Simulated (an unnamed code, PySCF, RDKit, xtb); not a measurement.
# LiCSeS: from the formula to a structure, part 2 of 2

Given the formula LiCSeS (odd number of electrons) and nothing else, which arrangement of the atoms is the most stable in the gas at 400 K, and what are its properties?

xtb, the unnamed code and PySCF; isolated molecules. The steps go on from the part before.

## 12. The ranking

Energies in kcal/mol from c774; G adds the thermal terms to the CCSD(T)/def2-SVP + MP2/def2-TZVPP - MP2/def2-SVP energy. The columns left of the relaxed level are at the tight-binding geometries.

```
label              SMILES     spin  GFN2-xTB  HF/STO-3G  r2SCAN-D4/def2-SVP  B3LYP/6-31G*  HF/def2-SVP  MP2/def2-SVP  CCSD(T)/def2-SVP + MP2/def2-TZVPP - MP2/def2-SVP    G  share at equilibrium     T1
 c774  [Li]1[S][C][Se]1 ‡  doublet       0.0        0.0                 0.0           0.0          0.0           0.0                                               0.0  0.0                99.8 %  0.023
 c327  [S][C]1[Li][Se]1 ‡  doublet       1.5       16.8                 3.9           4.0          8.5           2.1                                               5.1  5.0                 0.2 %  0.020
c036a  [Se][C]1[Li][S]1 ‡  doublet       0.8       23.8                 5.5           5.8         10.9           4.0                                               6.7  6.6               < 0.1 %  0.020
```

‡ marks the bonded skeleton alone, with all bonds drawn single: no Lewis structure was assigned that passes a check against the bond lengths.

Lowest found: c774, `[Li]1[S][C][Se]1` ‡, a doublet of point group Cs. Bond lengths: C1–S3 1.643 Å, Li2–S3 2.327 Å, C1–Se4 1.806 Å, Li2–Se4 2.418 Å. Angles: C1–S3–Li2 67.7°, S3–C1–Se4 142.0°, S3–Li2–Se4 86.8°, C1–Se4–Li2 63.5°.

```xyz
4

C    -0.5855    0.6893    0.9889
Li    0.6451   -0.6956   -0.3443
S    -0.6829   -0.8486    1.5601
Se    0.1571    1.6724   -0.3320
```

‡ marks the bonded skeleton alone, with all bonds drawn single: no Lewis structure was assigned that passes a check against the bond lengths.

## 13. Density, orbitals and dipole (PBE0/def2-TZVPD)

input.yaml reads:

```yaml
crystal:
  periodic: [false, false, false]
  atoms:
    - symbol: C
      position_ang: [-0.585501, 0.689261, 0.988929]
    - symbol: Li
      position_ang: [0.645057, -0.695623, -0.344296]
    - symbol: S
      position_ang: [-0.682900, -0.848569, 1.560122]
    - symbol: Se
      position_ang: [0.157144, 1.672410, -0.332005]
basis:
  gaussian:
    orbitals: def2-TZVPD
magnetization:
  spin_polarized: true
  initial_magnetization: 1
hamiltonian:
  xc: pbe0
output:
  forces: true
  orbitals: {seedname: orbitals}
```

The run is started by

```bash
dft run input.yaml --threads 1 --pin off --max-ram 2610MiB --events-out events.jsonl --progress --plain --runs-dir runs
```

Output (excerpt; [...] marks lines left out):

```text
Warning: RAYON_NUM_THREADS=1 ignored (pool sized by the plan → 1); use --threads N
Functional definition: PBE0
  name "PBE0"
[...]
1107 factors; their error is unknown
[...]
mean field -77414.21875380 eV, -2844.9200659600 hartree, gradient 2.8e-5 eV, S^2 0.758444; 2 other end points of the search recorded, 0 dependent functions left out
[...]
reference -77414.21880390 eV, -2844.9200678012 hartree; 30, 29 occupied and 127, 128 virtual orbitals, 1107 factors
Total energy: -77414.21880390 eV, -2844.9200678012 hartree
Atom 0 at    -0.585501     0.689261     0.988929 Å, force     0.226923    -0.482624    -0.183705 eV/Å
Atom 1 at     0.645057    -0.695623    -0.344296 Å, force    -0.139781     0.118488     0.161887 eV/Å
Atom 2 at    -0.682900    -0.848569     1.560122 Å, force     0.114241     0.709872    -0.359758 eV/Å
Atom 3 at     0.157144     1.672410    -0.332005 Å, force    -0.201383    -0.345736     0.381576 eV/Å
Dipole moment:     0.504160    -0.635947    -0.526396 e Å
```

Wall time 28 s (1 thread of Intel Xeon at 2.50GHz (Skylake/Cascade Lake), shared host).

## 14. Frequencies after a tight-binding relaxation (GFN2-xTB)

start.xyz reads:

```xyz
4
c774
C     -0.585501     0.689261     0.988929
Li     0.645057    -0.695623    -0.344296
S     -0.682900    -0.848569     1.560122
Se     0.157144     1.672410    -0.332005
```

The run is started by

```bash
xtb start.xyz --gfn 2 --ohess tight --uhf 1
```

Output (excerpt; [...] marks lines left out):

```text
* xtb version 6.7.1
[...]
          :  # basis functions                  28          :
[...]
          :  # electrons                        17          :
[...]
          :  Hamiltonian                  GFN2-xTB          :
[...]
          :  net charge                          0          :
          :  unpaired electrons                  1          :
[...]
   *** convergence criteria satisfied after 13 iterations ***
[...]
   *** GEOMETRY OPTIMIZATION CONVERGED AFTER 7 ITERATIONS ***
[...]
   *** convergence criteria satisfied after 3 iterations ***
[...]
         ::                     SUMMARY                     ::
         :::::::::::::::::::::::::::::::::::::::::::::::::::::
         :: total energy              -8.791232614972 Eh    ::
         :: gradient norm              0.000056159606 Eh/a0 ::
         :: HOMO-LUMO gap              0.989835783607 eV    ::
         ::.................................................::
         :: SCC energy                -8.846823666362 Eh    ::
         :: -> isotropic ES            0.038368705022 Eh    ::
         :: -> anisotropic ES         -0.000808544074 Eh    ::
         :: -> anisotropic XC          0.001285110403 Eh    ::
         :: -> dispersion             -0.002917544567 Eh    ::
         :: repulsion energy           0.055591051391 Eh    ::
         :: add. restraining           0.000000000000 Eh    ::
         :: total charge               0.000000000000 e     ::
         :::::::::::::::::::::::::::::::::::::::::::::::::::::
[...]
         9        1.0000           -0.3243065              -8.8248 (HOMO)
        10                         -0.2879306              -7.8350 (LUMO)
[...]
     #   Z          covCN         q      C6AA      α(0)
     1   6 C        2.529     0.012    27.838     8.622
     2   3 Li       2.072     0.617    31.987    17.106
     3  16 S        1.824    -0.287   153.428    20.848
     4  34 Se       1.833    -0.342   247.479    27.413
[...]
molecular dipole:
                 x           y           z       tot (Debye)
 q only:        1.091      -1.500      -1.105
   full:        0.994      -1.330      -1.017       4.950
molecular quadrupole (traceless):
[...]
          | TOTAL ENERGY               -8.791232614982 Eh   |
          | TOTAL ENTHALPY             -8.779104382890 Eh   |
          | TOTAL FREE ENERGY          -8.814386341484 Eh   |
          | GRADIENT NORM               0.000056326070 Eh/α |
[...]
```

## 15. Electronic excitations (TD-B3LYP/def2-SVPD)

job.py reads:

```python
from pyscf import gto, dft, tdscf

mol = gto.Mole()
mol.atom = [
    ('C', (-0.585501, 0.689261, 0.988929)),
    ('Li', (0.645057, -0.695623, -0.344296)),
    ('S', (-0.682900, -0.848569, 1.560122)),
    ('Se', (0.157144, 1.672410, -0.332005)),
]
mol.spin = 1
mol.max_memory = 1860
mol.basis = 'def2-svpd'
mol.verbose = 3
mol.charge = 0
mol.build()

myscf = dft.UKS(mol, xc='b3lyp')
myscf = myscf.density_fit(auxbasis='def2-universal-jkfit')
myscf.max_cycle = 100
myscf.grids.level = 2
myscf.kernel()
if not myscf.converged:
    myscf = myscf.newton().run(myscf.mo_coeff, myscf.mo_occ)

e_final = myscf.e_tot
print('E = %.10f Eh' % e_final)

td = myscf.TDA()
td.nstates = 5
td.kernel()
td.analyze()
roots = td.e * 27.211386
osc = td.oscillator_strength()
print('state   eV      nm      f')
for i, (w, f) in enumerate(zip(roots, osc), 1):
    print('%3d %9.4f %8.1f %9.5f' % (i, w, 1239.842 / w, f))
```

The run is started by

```bash
OMP_NUM_THREADS=1 python job.py
```

Output:

```text
WARN: HOMO -0.18010155699942 >= LUMO -0.180101556999414

converged SCF energy = -2844.99418541205  <S^2> = 0.75631148  2S+1 = 2.0063015
E = -2844.9941854120 Eh
Excitation energies (eV)
[1.29839721 2.89424596 2.89757366 2.90549753 3.27516646]

** Excitation energies and oscillator strengths **
state   eV      nm      f
  1    1.2984    954.9   0.00024
  2    2.8942    428.4   0.00021
  3    2.8976    427.9   0.00475
  4    2.9055    426.7   0.08425
  5    3.2752    378.6   0.00438
```

The roots found:

```
excited state  energy (eV)  strength
            1        1.298    0.0002
            2        2.894    0.0002
            3        2.898    0.0047
            4        2.905    0.0843
            5        3.275    0.0044
```

## 16. The cation at the same geometry (PBE0/def2-TZVPD)

input.yaml reads:

```yaml
crystal:
  periodic: [false, false, false]
  atoms:
    - {symbol: C, position_ang: [-0.585501, 0.689261, 0.988929]}
    - {symbol: Li, position_ang: [0.645057, -0.695623, -0.344296]}
    - {symbol: S, position_ang: [-0.682900, -0.848569, 1.560122]}
    - {symbol: Se, position_ang: [0.157144, 1.672410, -0.332005]}
basis:
  gaussian:
    orbitals: def2-TZVPD
total_charge: 1
hamiltonian:
  xc: {name: PBE0}
```

The run is started by

```bash
dft run input.yaml --threads 1 --pin off --max-ram 2610MiB --events-out events.jsonl --progress --plain --runs-dir runs
```

Output:

```text
Warning: RAYON_NUM_THREADS=1 ignored (pool sized by the plan → 1); use --threads N
Functional definition: PBE0
  name "PBE0"
  parameter a = 0.25
  parameter kappa = 0.804
  parameter beta = 0.06672455060314922
  exchange = (1 - a)*pbe_x(kappa = kappa, mu = beta*pi^2/3) + a*exact_x
  correlation = pbe_c(beta = beta)
1107 factors; their error is unknown
mean field evaluation 1: about -77396.1766 eV, gradient 6.5e1 eV
mean field evaluation 2: about -77369.0495 eV, gradient 1.1e2 eV
mean field evaluation 4: about -77405.1003 eV, gradient 2.2e1 eV
mean field evaluation 8: about -77406.7068 eV, gradient 1.9e-1 eV
mean field evaluation 16: about -77407.0245 eV, gradient 1.3e-4 eV
mean field -77407.02446717 eV, -2844.6556808027 hartree, gradient 1.9e-5 eV, S^2 0.000000; 0 other end points of the search recorded, 0 dependent functions left out
reference -77407.02449956 eV, -2844.6556819932 hartree; 29, 29 occupied and 128, 128 virtual orbitals, 1107 factors
Total energy: -77407.02449956 eV, -2844.6556819932 hartree
```

Wall time 9.9 s (1 thread of Intel Xeon at 2.50GHz (Skylake/Cascade Lake), shared host).

Difference from the parent: 7.19 eV. Only this spin of the product was run; a higher spin can lie lower.

## 17. The anion at the same geometry (PBE0/def2-TZVPD)

input.yaml reads:

```yaml
crystal:
  periodic: [false, false, false]
  atoms:
    - symbol: C
      position_ang: [-0.585501, 0.689261, 0.988929]
    - symbol: Li
      position_ang: [0.645057, -0.695623, -0.344296]
    - symbol: S
      position_ang: [-0.682900, -0.848569, 1.560122]
    - symbol: Se
      position_ang: [0.157144, 1.672410, -0.332005]
basis:
  gaussian:
    orbitals: def2-TZVPD
total_charge: -1
hamiltonian:
  xc: {name: PBE0}
scf:
  lower_state_search: off
```

The run is started by

```bash
dft run input.yaml --threads 1 --pin off --max-ram 2610MiB --events-out events.jsonl --progress --plain --runs-dir runs
```

Output (excerpt; [...] marks lines left out):

```text
Warning: RAYON_NUM_THREADS=1 ignored (pool sized by the plan → 1); use --threads N
Functional definition: PBE0
  name "PBE0"
[...]
1107 factors; their error is unknown
[...]
mean field -77415.03728394 eV, -2844.9501463877 hartree, gradient 7.6e-6 eV, S^2 0.000000; 0 other end points of the search recorded, 0 dependent functions left out
reference -77415.03731806 eV, -2844.9501476416 hartree; 30, 30 occupied and 127, 127 virtual orbitals, 1107 factors
Total energy: -77415.03731806 eV, -2844.9501476416 hartree
Checks for a lower state left out: stability, starts, cluster_reference, orbital_swaps, neighbouring_geometries, increment
```

It took 7.2 s on 1 thread of Intel Xeon at 2.50GHz (Skylake/Cascade Lake), shared host.

Parent less the species with the added electron: 0.82 eV.

## 18. The quartet at the same geometry (PBE0/def2-TZVPD)

input.yaml reads:

```yaml
crystal:
  periodic: [false, false, false]
  atoms:
    - {symbol: C, position_ang: [-0.585501, 0.689261, 0.988929]}
    - {symbol: Li, position_ang: [0.645057, -0.695623, -0.344296]}
    - {symbol: S, position_ang: [-0.682900, -0.848569, 1.560122]}
    - {symbol: Se, position_ang: [0.157144, 1.672410, -0.332005]}
basis:
  gaussian:
    orbitals: def2-TZVPD
magnetization:
  spin_polarized: true
  initial_magnetization: 3
hamiltonian:
  xc: pbe0
```

The run is started by

```bash
dft run input.yaml --threads 1 --pin off --max-ram 2610MiB --events-out events.jsonl --progress --plain --runs-dir runs
```

Output:

```text
Warning: RAYON_NUM_THREADS=1 ignored (pool sized by the plan → 1); use --threads N
Functional definition: PBE0
  name "PBE0"
  parameter a = 0.25
  parameter kappa = 0.804
  parameter beta = 0.06672455060314922
  exchange = (1 - a)*pbe_x(kappa = kappa, mu = beta*pi^2/3) + a*exact_x
  correlation = pbe_c(beta = beta)
1107 factors; their error is unknown
mean field evaluation 1: about -77404.4319 eV, gradient 3.7e1 eV
mean field evaluation 2: about -77359.8651 eV, gradient 7.7e1 eV
mean field evaluation 4: about -77410.8416 eV, gradient 8.0e0 eV
mean field evaluation 8: about -77411.2692 eV, gradient 1.1e-1 eV
mean field evaluation 16: about -77411.5861 eV, gradient 1.7e-3 eV
mean field evaluation 32: about -77411.1752 eV, gradient 3.4e0 eV
mean field -77411.58613962 eV, -2844.8233191733 hartree, gradient 1.3e-5 eV, S^2 3.768164; 2 other end points of the search recorded, 0 dependent functions left out
reference -77411.58619029 eV, -2844.8233210355 hartree; 31, 28 occupied and 126, 129 virtual orbitals, 1107 factors
Total energy: -77411.58619029 eV, -2844.8233210355 hartree
```

Run time: 32 s. Hardware: 1 thread of Intel Xeon at 2.50GHz (Skylake/Cascade Lake), shared host.

It lies 2.63 eV above the doublet.

## 19. Stability of the SCF solution (PBE0/def2-SVP)

input.py reads:

```python
# CLiSSe
from pyscf import gto, dft

system = gto.M(
    atom='''
C     -0.585501     0.689261     0.988929
Li     0.645057    -0.695623    -0.344296
S     -0.682900    -0.848569     1.560122
Se     0.157144     1.672410    -0.332005
''',
    verbose=3,
    basis='def2-svp',
    max_memory=1860,
    spin=1,
)

mf = dft.UKS(system, xc='pbe0')
mf = mf.density_fit(auxbasis='def2-universal-jkfit')
mf.max_cycle = 100
mf.grids.level = 3
mf.kernel()
if not mf.converged:
    mf = mf.newton().run(mf.mo_coeff, mf.mo_occ)

energy = mf.e_tot
print('E = %.10f Eh' % energy)
mo_i, mo_e, stable_i, stable_e = mf.stability(internal=True, external=True, return_status=True)
print('stable: internal', stable_i, 'external', stable_e)
```

The run is started by

```bash
OMP_NUM_THREADS=1 python input.py
```

Output:

```text
WARN: HOMO -0.176365699226937 >= LUMO -0.176365699226937

converged SCF energy = -2844.43830469382  <S^2> = 0.75706964  2S+1 = 2.0070572
E = -2844.4383046938 Eh
<class 'pyscf.df.df_jk.DFUKS'> wavefunction is stable in the internal stability analysis
<class 'pyscf.df.df_jk.DFUKS'> wavefunction is stable in the real -> complex stability analysis
<class 'pyscf.df.df_jk.DFUKS'> wavefunction has an UHF/UKS -> GHF/GKS instability
stable: internal True external False
```

The stability test raises a flag; for an open shell a flag towards a general spinor solution can be the free rotation of the spin.

## 20. What came out

This closing draws on all 2 parts.

| quantity | value |
| --- | --- |
| lowest structure found | [Li]1[S][C][Se]1 ‡, doublet, Cs |
| next finalist | [S][C]1[Li][Se]1 ‡, doublet, 5.0 kcal/mol higher in G |
| share at equilibrium, among the finalists | 99.8 % |
| funnel | 35 starts, 8 minima at GFN2-xTB, 4 screening runs, 3 relaxed, 3 ranked |
| harmonic wavenumbers, lowest and highest (B3LYP/6-31G*) | 196 and 1092 cm⁻¹ |
| rotational constants, same geometry | 0.6996, 0.06683, 0.061 cm⁻¹ |
| dipole moment (PBE0/def2-TZVPD) | 4.65 D |
| HOMO energy (highest over α and β) (PBE0/def2-TZVPD) | -5.24 eV |
| LUMO energy (lowest over α and β) (PBE0/def2-TZVPD) | -2.15 eV |
| lowest excitation (TD-B3LYP/def2-SVPD) | 1.30 eV (f = 0.000) |
| strongest of the states computed, same level | 2.91 eV (f = 0.084) |
| vertical ionisation energy (to the singlet cation) | 7.19 eV |
| vertical electron affinity | 0.82 eV |
| vertical quartet less doublet | +2.63 eV |

The search ends on `[Li]1[S][C][Se]1` ‡. The next finalist is drawn with the same bonds, or is the same ion pair with the metal elsewhere. GFN2-xTB, HF/STO-3G, r2SCAN-D4/def2-SVP, B3LYP/6-31G*, HF/def2-SVP and MP2/def2-SVP already put its bonding pattern lowest among the structures in one piece. The stability test raises a flag; for an open shell a flag towards a general spinor solution can be the free rotation of the spin. Lowest found is not proven lowest: the search is finite, and each finalist counts with one conformer.

‡ marks the bonded skeleton alone, with all bonds drawn single: no Lewis structure was assigned that passes a check against the bond lengths.
